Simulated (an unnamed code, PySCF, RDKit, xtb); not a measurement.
**CH2F2MgO: a search for the lowest isomer**

Task: start from the formula CH2F2MgO, draw up candidate structures, narrow them down in stages, and characterise the one that lies lowest at 298.15 K.

The funnel: GFN2-xTB relaxations, single points with a density functional, relaxations at B3LYP-D3(BJ)/def2-SVP, harmonic vibrations, and a last energy at a higher level. All values are calculated.

7 further runs of the same task are left out: 7 set aside as unsound or not needed.

### 1 Candidates

All bonding patterns within simple valence rules are listed by program: one Lewis structure each, at most two rings and one unusual centre or charged pair. O–O, O–halogen and N–halogen bonds and N–N–N chains are not drawn. That gives 13 candidates.

| label | SMILES | spin |
| --- | --- | --- |
| c139 | F[C]1(F)[OH+][MgH-]1 | singlet |
| c157 | O[C@H](F)[Mg][F] | singlet |
| c215 | F/C=[O+]/[MgH-][F] | singlet |
| c262 | FC[O][Mg][F] | singlet |
| c356 | O[CH+][Mg-]([F])[F] | singlet |
| c361 | F[C@@H]1[OH+][Mg-]1[F] | singlet |
| c389 | O[C](F)(F)[MgH] | singlet |
| c486 | C=[O+][Mg-]([F])[F] | singlet |
| c702 | FC(F)=[O+][MgH2-] | singlet |
| c755 | [OH][Mg][CH](F)F | singlet |
| c780 | FC(F)[O][MgH] | singlet |
| c879 | F/C=[O+]\[MgH-][F] | singlet |
| c968 | [OH][Mg-]([F])[CH+]F | singlet |

Candidates are built by distance geometry, with a force field where one applies, in up to four conformers (letters a to d). 6 starts with atoms placed at random are added, to find patterns that the rules miss.

### 2 Search with GFN2-xTB

All 19 starts are relaxed the same way. One of them, c361a (enumerated, embedded by distance geometry and UFF), in full:

The input, start.xyz:

```xyz
7
c361a
C      0.091841     0.085288    -1.695191
F      1.294414     0.353065    -1.002114
F     -1.482413    -3.452277    -2.100506
Mg    -0.747290    -1.778118    -1.361713
O     -1.043125     0.140438    -0.846396
H     -0.061565     0.662886    -2.584697
H     -0.695030     0.183726     0.111287
```

On the command line:

```bash
xtb start.xyz --gfn 2 --opt
```

What it wrote (excerpt; [...] marks lines left out):

```text
* xtb version 6.7.1
[...]
          :  # basis functions                  28          :
[...]
          :  # electrons                        28          :
[...]
          :  Hamiltonian                  GFN2-xTB          :
[...]
          :  net charge                          0          :
          :  unpaired electrons                  0          :
[...]
   *** convergence criteria satisfied after 20 iterations ***
[...]
   *** GEOMETRY OPTIMIZATION CONVERGED AFTER 24 ITERATIONS ***
[...]
   *** convergence criteria satisfied after 3 iterations ***
[...]
         ::                     SUMMARY                     ::
         :::::::::::::::::::::::::::::::::::::::::::::::::::::
         :: total energy             -17.289542153638 Eh    ::
         :: gradient norm              0.000673459549 Eh/a0 ::
         :: HOMO-LUMO gap              2.417899209661 eV    ::
         ::.................................................::
         :: SCC energy               -17.350575965436 Eh    ::
         :: -> isotropic ES            0.117589624021 Eh    ::
         :: -> anisotropic ES          0.005651305047 Eh    ::
         :: -> anisotropic XC         -0.005198269692 Eh    ::
         :: -> dispersion             -0.002617729292 Eh    ::
         :: repulsion energy           0.061033811798 Eh    ::
         :: add. restraining           0.000000000000 Eh    ::
         :: total charge              -0.000000000000 e     ::
         :::::::::::::::::::::::::::::::::::::::::::::::::::::
[...]
        14        2.0000           -0.4083182             -11.1109 (HOMO)
        15                         -0.3194621              -8.6930 (LUMO)
[...]
     #   Z          covCN         q      C6AA      α(0)
     1   6 C        3.363     0.169    21.698     7.304
     2   9 F        0.833    -0.221    11.449     3.997
     3   9 F        0.639    -0.365    13.113     4.273
     4  12 Mg       2.136     0.424   106.333    24.043
     5   8 O        2.297    -0.367    20.171     6.066
     6   1 H        0.924     0.055     2.264     2.353
     7   1 H        0.804     0.305     0.705     1.319
[...]
     #   Z sym  total        # sym  WBO       # sym  WBO       # sym  WBO
 ---------------------------------------------------------------------------
     1   6 C    3.771 --     5 O    1.028     6 H    0.944     2 F    0.922
                             4 Mg   0.768     3 F    0.104
     2   9 F    1.126 --     1 C    0.922     4 Mg   0.139
     3   9 F    1.118 --     4 Mg   1.000     1 C    0.104
     4  12 Mg   2.183 --     3 F    1.000     1 C    0.768     5 O    0.224
                             2 F    0.139
     5   8 O    2.186 --     1 C    1.028     7 H    0.871     4 Mg   0.224
     6   1 H    0.997 --     1 C    0.944
     7   1 H    0.907 --     5 O    0.871
 ---------------------------------------------------------------------------
[...]
molecular dipole:
                 x           y           z       tot (Debye)
 q only:       -0.535       1.363       0.514
   full:       -0.767       2.029       1.170       6.264
molecular quadrupole (traceless):
[...]
          | TOTAL ENERGY              -17.289542153638 Eh   |
          | GRADIENT NORM               0.000673459549 Eh/α |
          | HOMO-LUMO GAP               2.417899209661 eV   |
           -------------------------------------------------
[...]
```

### 3 The minima found

17 of the 19 relaxations converged; 6 ended on a minimum already found. 11 distinct structures remain:

| label | start | SMILES after | spin | energy (kcal/mol) | note |
| --- | --- | --- | --- | --- | --- |
| c215a | drawn | [F][MgH]12[O][CH]1[F]2 ‡ | singlet | 0.0 | bonds changed |
| c486a | drawn and random | [CH2][O][Mg]([F])[F] ‡ | singlet | 2.1 |  |
| c262a | drawn | [F][Mg]1([F])[CH2][O]1 ‡ | singlet | 2.6 | bonds changed |
| c361a | drawn | [F][CH]1[OH][Mg]1[F] ‡ | singlet | 32.6 |  |
| c356a | drawn | [OH][CH][Mg]([F])[F] ‡ | singlet | 35.1 |  |
| c139a | drawn | [F][C]1([F])[OH][MgH]1 ‡ | singlet | 55.4 |  |
| c968a | drawn | [OH][Mg][CH](F)F | singlet | 63.6 | bonds changed |
| c477 | random | [OH][Mg]1[F][CH][F]1 ‡ | singlet | 80.1 |  |
| c589 | random | [F][C][Mg]1([F])[H][OH]1 ‡ | singlet | 112.4 |  |
| c053 | random | [O]1[F][CH]2[F][MgH]12 ‡ | singlet | 169.5 |  |
| c455 | random | [CH][Mg][F].[OH][F] ‡ | singlet | 202.7 | loosely bound |

‡ marks the bonded skeleton alone, with all bonds drawn single: no Lewis structure was assigned that passes a check against the bond lengths.

### 4 Second filter: single points

A choice of the minima (the low ones first, few conformers of a pattern, up to a cap) and the lowest that fell apart get a single point at r2SCAN-D4/def2-SVP on the tight-binding geometry, and one at HF/STO-3G for comparison. The lowest singlets are also tried as triplets at the same geometry (label ending in t). The first, c215a:

The input, input.yaml:

```yaml
crystal:
  periodic: [false, false, false]
  atoms:
    - symbol: C
      position_ang: [0.327871, -0.495340, -0.661451]
    - symbol: F
      position_ang: [-0.890899, -0.629857, -0.024842]
    - symbol: F
      position_ang: [-0.166298, -1.809555, -1.894820]
    - symbol: Mg
      position_ang: [-1.166183, -0.331132, -2.260126]
    - symbol: O
      position_ang: [0.473748, 0.471054, -1.338752]
    - symbol: H
      position_ang: [1.079272, -1.113502, -0.172488]
    - symbol: H
      position_ang: [-2.270848, 0.139821, -3.196881]
basis:
  gaussian: {orbitals: def2-SVP}
hamiltonian: {xc: {name: r2SCAN}, dispersion: d4}
scf: {lower_state_search: "off"}
```

On the command line:

```bash
dft run input.yaml --threads 1 --pin off --max-ram 2610MiB --events-out events.jsonl --progress --plain --runs-dir runs
```

What it wrote (excerpt; [...] marks lines left out):

```text
Warning: RAYON_NUM_THREADS=1 ignored (pool sized by the plan → 1); use --threads N
Functional definition: r2SCAN
  name "r2SCAN"
[...]
892 factors; their error is unknown
[...]
mean field -13982.70254298 eV, -513.8548406385 hartree, gradient 3.4e-6 eV, S^2 0.000000; 0 other end points of the search recorded, 0 dependent functions left out
reference -13982.70256120 eV, -513.8548413078 hartree; 23, 23 occupied and 61, 61 virtual orbitals, 892 factors
Total energy: -13982.72895453 eV, -513.8558112447 hartree
Checks for a lower state left out: stability, starts, cluster_reference, orbital_swaps, neighbouring_geometries, increment
```

It took 2 s on 1 thread of Intel Xeon Platinum 8375C at 2.90GHz (Ice Lake), shared host.

Relative energies in kcal/mol, each column from its lowest structure that stays in one piece:

| label | SMILES | spin | GFN2-xTB | HF/STO-3G | r2SCAN-D4/def2-SVP |
| --- | --- | --- | --- | --- | --- |
| c262a | [F][Mg]1([F])[CH2][O]1 ‡ | singlet | 2.6 | 0.0 | 0.0 |
| c486a | [CH2][O][Mg]([F])[F] ‡ | singlet | 2.1 | 11.4 | 6.0 |
| c215a | [F][MgH]12[O][CH]1[F]2 ‡ | singlet | 0.0 | 17.3 | 45.6 |
| c361a | [F][CH]1[OH][Mg]1[F] ‡ | singlet | 32.6 | 14.6 | 61.8 |
| c486at | [CH2][O][Mg]([F])[F] ‡ | triplet | – | – | 92.6 |
| c262at | [F][Mg]1([F])[CH2][O]1 ‡ | triplet | – | – | 98.2 |
| c215at | [F][MgH]12[O][CH]1[F]2 ‡ | triplet | – | – | 185.3 |

‡ marks the bonded skeleton alone, with all bonds drawn single: no Lewis structure was assigned that passes a check against the bond lengths.

### 5 Relaxing the best candidates

3 candidates are relaxed at B3LYP-D3(BJ)/def2-SVP (chosen among the lowest in one piece). The first, c262a:

The input, input.yaml:

```yaml
crystal:
  periodic: [false, false, false]
  atoms:
    - symbol: C
      position_ang: [0.108530, 0.259972, -0.842132]
    - symbol: F
      position_ang: [-0.834819, 1.862156, -1.776616]
    - symbol: F
      position_ang: [1.699676, 3.761508, -2.057607]
    - symbol: Mg
      position_ang: [0.815700, 2.406689, -1.583107]
    - symbol: O
      position_ang: [1.205776, 0.784671, -0.767570]
    - symbol: H
      position_ang: [-0.595243, 0.292321, -0.001202]
    - symbol: H
      position_ang: [-0.146459, -0.412716, -1.670533]
basis:
  gaussian:
    orbitals: def2-SVP
relax:
  f_tol: 0.003
hamiltonian:
  xc: {name: B3LYP}
  dispersion: d3bj
scf:
  lower_state_search: off
```

On the command line:

```bash
dft run input.yaml --threads 1 --pin off --max-ram 2610MiB --events-out events.jsonl --progress --plain --runs-dir runs
```

What it wrote (excerpt; [...] marks lines left out):

```text
Warning: RAYON_NUM_THREADS=1 ignored (pool sized by the plan → 1); use --threads N
[...]
Functional definition: B3LYP
  name "B3LYP"
[...]
841 factors; integrals over basis functions are off by at most 2.6e-4 eV
[...]
mean field -13989.88889035 eV, -514.1189340329 hartree, gradient 4.1e-6 eV, S^2 0.000000; 0 other end points of the search recorded, 0 dependent functions left out
[...]
reference -13989.88915805 eV, -514.1189438709 hartree; 23, 23 occupied and 61, 61 virtual orbitals, 841 factors
relax step   1: F+E_penalty+E_count = -13990.07761405 eV  Δ(F+E_penalty+E_count) = +0.000e0 eV  max|allowed force component| = 1.802e0 eV/Å  Δτ_max = 0.0000 Å  (15 SCF iters, accepted)
[...]
relax step   5: F+E_penalty+E_count = -13990.46266997 eV  Δ(F+E_penalty+E_count) = -2.497e-2 eV  max|allowed force component| = 1.602e-1 eV/Å  Δτ_max = 0.0418 Å  (21 SCF iters, accepted)
[...]
relax step  18: F+E_penalty+E_count = -13990.47501743 eV  Δ(F+E_penalty+E_count) = -1.144e-6 eV  max|allowed force component| = 1.358e-3 eV/Å  Δτ_max = 0.0013 Å  (14 SCF iters, accepted)
Total energy: -13990.47528887 eV, -514.1404837812 hartree
Atom 0 at     0.114272     0.143031    -0.785708 Å, force     0.000675    -0.001358     0.000979 eV/Å
Atom 1 at    -0.947401     1.930125    -1.858309 Å, force    -0.000335     0.000271    -0.000103 eV/Å
Atom 2 at     1.915899     3.878955    -2.003030 Å, force    -0.000390    -0.000529     0.000198 eV/Å
Atom 3 at     0.732485     2.602025    -1.731675 Å, force     0.000551    -0.000557     0.000182 eV/Å
Atom 4 at     1.153009     0.793963    -0.813606 Å, force    -0.000268     0.001204    -0.000559 eV/Å
Atom 5 at    -0.571298     0.180246     0.085373 Å, force    -0.000157     0.000568    -0.000157 eV/Å
Atom 6 at    -0.143805    -0.573745    -1.591812 Å, force    -0.000076     0.000401    -0.000539 eV/Å
Dipole moment:    -0.298784    -0.921305     0.337516 e Å
Checks for a lower state left out: stability, starts, cluster_reference, orbital_swaps, neighbouring_geometries, increment
```

It took 45 s on 1 thread of Intel Xeon Platinum 8375C at 2.90GHz (Ice Lake), shared host.

Energy change by step (eV): 0.0000, -0.2393, -0.3601, -0.3549, -0.3851, -0.3887, -0.3893, -0.3911, -0.3949, -0.3900, -0.3945, -0.3964, -0.3972, -0.3972, -0.3974, -0.3974, -0.3974, -0.3974.

After the run. Bond lengths: F2–Mg4 1.814 Å, F3–Mg4 1.762 Å, C1–O5 1.226 Å, Mg4–O5 2.071 Å, C1–H6 1.109 Å, C1–H7 1.109 Å. Angles: F2–Mg4–F3 151.6°, F2–Mg4–O5 84.0°, F3–Mg4–O5 124.4°, C1–O5–Mg4 107.6°, O5–C1–H6 121.6°, O5–C1–H7 121.6°, H6–C1–H7 116.7°.

### 6 Ranking at B3LYP-D3(BJ)/def2-SVP

| label | spin | r2SCAN-D4/def2-SVP (kcal/mol) | B3LYP-D3(BJ)/def2-SVP, relaxed (kcal/mol) | time | note |
| --- | --- | --- | --- | --- | --- |
| c486a | singlet | 6.0 | 0.0 | 1.7 min |  |
| c262a | singlet | 0.0 | 5.5 | 45 s | rearranged to [CH2][O][Mg]([F])[F] ‡ |
| c215a | singlet | 45.6 | 41.1 | 76 s | rearranged to [F][CH][O][MgH][F] ‡ |

‡ marks the bonded skeleton alone, with all bonds drawn single: no Lewis structure was assigned that passes a check against the bond lengths.

c486a: Bond lengths: F2–Mg4 1.788 Å, F3–Mg4 1.765 Å, C1–O5 1.220 Å, Mg4–O5 2.101 Å, C1–H6 1.110 Å, C1–H7 1.110 Å. Angles: F2–Mg4–F3 152.2°, F2–Mg4–O5 92.9°, F3–Mg4–O5 114.9°, C1–O5–Mg4 119.3°, O5–C1–H6 120.1°, O5–C1–H7 119.8°, H6–C1–H7 120.2°.

c262a: Bond lengths: F2–Mg4 1.814 Å, F3–Mg4 1.762 Å, C1–O5 1.226 Å, Mg4–O5 2.071 Å, C1–H6 1.109 Å, C1–H7 1.109 Å. Angles: F2–Mg4–F3 151.6°, F2–Mg4–O5 84.0°, F3–Mg4–O5 124.4°, C1–O5–Mg4 107.6°, O5–C1–H6 121.6°, O5–C1–H7 121.6°, H6–C1–H7 116.7°.

c215a: Bond lengths: C1–F2 1.308 Å, F3–Mg4 1.803 Å, C1–O5 1.204 Å, Mg4–O5 2.162 Å, C1–H6 1.106 Å, Mg4–H7 1.690 Å. Angles: F2–C1–O5 120.9°, F3–Mg4–O5 88.5°, C1–O5–Mg4 116.1°, F2–C1–H6 115.1°, O5–C1–H6 124.0°, F3–Mg4–H7 151.1°, O5–Mg4–H7 120.4°.

### 7 Harmonic analysis of the finalists

The lowest few in one piece go on as finalists. Harmonic vibrations at B3LYP-D3(BJ)/def2-SVP test each finalist and give the zero-point energy and the thermal terms. The first, c486a:

The input, input.yaml:

```yaml
crystal:
  periodic: [false, false, false]
  atoms:
    - {symbol: C, position_ang: [-0.107863, -0.124036, -0.089633]}
    - {symbol: F, position_ang: [-0.705035, 0.701815, -2.783220]}
    - {symbol: F, position_ang: [-0.747621, -2.655549, -3.570872]}
    - {symbol: Mg, position_ang: [-0.637871, -1.084425, -2.773824]}
    - {symbol: O, position_ang: [-0.202817, -1.163875, -0.720352]}
    - {symbol: H, position_ang: [-0.250683, 0.850932, -0.600107]}
    - {symbol: H, position_ang: [0.121786, -0.157090, 0.995898]}
basis:
  gaussian:
    orbitals: def2-SVP
hamiltonian:
  xc: {name: B3LYP}
  dispersion: d3bj
scf:
  lower_state_search: off
phonons: {}
```

On the command line:

```bash
dft run input.yaml --threads 1 --pin off --max-ram 2610MiB --events-out events.jsonl --progress --plain --runs-dir runs
```

What it wrote (excerpt; [...] marks lines left out):

```text
Warning: RAYON_NUM_THREADS=1 ignored (pool sized by the plan → 1); use --threads N
[... 2 set-up lines as earlier in the session ...]
[...]
844 factors; integrals over basis functions are off by at most 6.3e-4 eV
[...]
mean field -13990.53047420 eV, -514.1425118048 hartree, gradient 2.8e-6 eV, S^2 0.000000; 0 other end points of the search recorded, 0 dependent functions left out
[...]
reference -13990.53074743 eV, -514.1425218456 hartree; 23, 23 occupied and 61, 61 virtual orbitals, 844 factors
[...]
844 factors; integrals over basis functions are off by at most 6.3e-4 eV
mean field -13990.53041755 eV, -514.1425097229 hartree, gradient 1.3e-6 eV, S^2 0.000000; 0 other end points of the search recorded, 0 dependent functions left out
[...]
reference -13990.53069079 eV, -514.1425197643 hartree; 23, 23 occupied and 61, 61 virtual orbitals, 844 factors
[...]
844 factors; integrals over basis functions are off by at most 6.3e-4 eV
[...]
Total energy: -13990.71232339 eV, -514.1491946391 hartree
Atom 0 at    -0.107863    -0.124036    -0.089633 Å, force     0.000135     0.000247    -0.000436 eV/Å
Atom 1 at    -0.705035     0.701815    -2.783220 Å, force    -0.000099     0.000151     0.000334 eV/Å
Atom 2 at    -0.747621    -2.655549    -3.570872 Å, force    -0.000166     0.000074     0.000186 eV/Å
Atom 3 at    -0.637871    -1.084425    -2.773824 Å, force     0.000395    -0.000341    -0.000433 eV/Å
Atom 4 at    -0.202817    -1.163875    -0.720352 Å, force    -0.000148    -0.000157     0.000132 eV/Å
Atom 5 at    -0.250683     0.850932    -0.600107 Å, force    -0.000131     0.000211    -0.000034 eV/Å
Atom 6 at     0.121786    -0.157090     0.995898 Å, force     0.000014    -0.000185     0.000249 eV/Å
Dipole moment:     0.217388     0.443760     1.111601 e Å
Vibrations: 90.75 123.92 195.98 215.08 257.97 334.86 362.05 568.27 839.98 1241.10 1270.26 1487.98 1777.97 2978.57 3106.60 cm⁻¹, zero-point energy 0.920666 eV
Checks for a lower state left out: stability, starts, cluster_reference, orbital_swaps, neighbouring_geometries, increment
```

Wall time 74 s (1 thread of Intel Xeon Platinum 8375C at 2.90GHz (Ice Lake), shared host).

### 8 Thermal terms of the finalists

At 298.15 K and 1 atm, ideal gas, rigid rotor and harmonic oscillator:

| label | SMILES | spin | point group | lowest mode (cm⁻¹) | zero-point (kcal/mol) | G − E (kcal/mol) |
| --- | --- | --- | --- | --- | --- | --- |
| c486a | [CH2][O][Mg]([F])[F] ‡ | singlet | Cs | 91 | 21.2 | 1.7 |
| c262a | [CH2][O][Mg]([F])[F] ‡ | singlet | Cs | 33 | 20.7 | 0.2 |
| c215a | [F][CH][O][MgH][F] ‡ | singlet | Cs | 111 | 19.0 | -0.2 |

‡ marks the bonded skeleton alone, with all bonds drawn single: no Lewis structure was assigned that passes a check against the bond lengths.

### 9 The final energy

Single points at CCSD(T)/def2-SVP + MP2/def2-TZVPP - MP2/def2-SVP on the refined geometries decide the order.

c486a, CCSD(T)/def2-SVP:

Changes to input.yaml since step 7:

```diff
@@ -13,7 +13,4 @@
     orbitals: def2-SVP
-hamiltonian:
-  xc: {name: B3LYP}
-  dispersion: d3bj
-scf:
-  lower_state_search: off
-phonons: {}
+correlation:
+  method: ccsd_t
+  frozen_orbitals: {C: 1, O: 1, H: 0, F: 1, Mg: 1}
```

On the command line:

```bash
dft run input.yaml --threads 1 --pin off --max-ram 2610MiB --events-out events.jsonl --progress --plain --runs-dir runs
```

What it wrote (excerpt; [...] marks lines left out):

```text
Warning: RAYON_NUM_THREADS=1 ignored (pool sized by the plan → 1); use --threads N
Functional definition: HF
  name "HF"
[...]
787 factors; integrals over basis functions are off by at most 1.5e-3 eV
[...]
mean field -13937.81506584 eV, -512.2052562793 hartree, gradient 3.5e-6 eV, S^2 0.000000; 0 other end points of the search recorded, 0 dependent functions left out
5 core orbitals not correlated: weight in the atoms' cores, before any rotation towards them, 1.000 or more for the frozen orbitals, at most 0.000 for the correlated occupied ones
reference -13937.81506584 eV, -512.2052562793 hartree; 18, 18 occupied and 61, 61 virtual orbitals, 787 factors
second order -19.89891722 eV of doubles, -0.00000000 eV of singles
cycle   1  -19.74547130 eV  change    1.5e-1 eV  update   1.2e-1
[...]
cycle  11  -20.37445259 eV  change    1.9e-5 eV  update   7.5e-6
perturbative correction -0.41103601 eV, -0.0151052949 hartree
Total energy: -13958.60055444 eV, -512.9691088965 hartree
```

Wall time 9.9 s (1 thread of Intel Xeon Platinum 8375C at 2.90GHz (Ice Lake), shared host).

### 10 c486a at MP2/def2-TZVPP

Changes to input.yaml since step 9:

```diff
@@ -12,5 +12,5 @@
   gaussian:
-    orbitals: def2-SVP
+    orbitals: def2-TZVPP
 correlation:
-  method: ccsd_t
+  method: mp2
   frozen_orbitals: {C: 1, O: 1, H: 0, F: 1, Mg: 1}
```

On the command line:

```bash
dft run input.yaml --threads 1 --pin off --max-ram 2610MiB --events-out events.jsonl --progress --plain --runs-dir runs
```

What it wrote:

```text
Warning: RAYON_NUM_THREADS=1 ignored (pool sized by the plan → 1); use --threads N
[... 2 set-up lines as earlier in the session ...]
  exchange = exact_x
  correlation = 0
1238 factors; integrals over basis functions are off by at most 1.2e-3 eV
mean field evaluation 1: about -13945.0549 eV, gradient 5.4e1 eV
mean field evaluation 2: about -13945.1811 eV, gradient 5.4e1 eV
mean field evaluation 4: about -13950.1466 eV, gradient 2.5e0 eV
mean field evaluation 8: about -13950.1953 eV, gradient 3.5e-1 eV
mean field -13950.19602677 eV, -512.6602482013 hartree, gradient 4.7e-6 eV, S^2 0.000000; 0 other end points of the search recorded, 0 dependent functions left out
5 core orbitals not correlated: weight in the atoms' cores, before any rotation towards them, 1.000 or more for the frozen orbitals, at most 0.000 for the correlated occupied ones
reference -13950.19602677 eV, -512.6602482013 hartree; 18, 18 occupied and 161, 161 virtual orbitals, 1238 factors
second order -29.97900045 eV of doubles, -0.00000000 eV of singles
Total energy: -13980.17502722 eV, -513.7619561473 hartree
```

It took 5.7 s on 1 thread of Intel Xeon Platinum 8375C at 2.90GHz (Ice Lake), shared host.

[end of part 1 of 2]
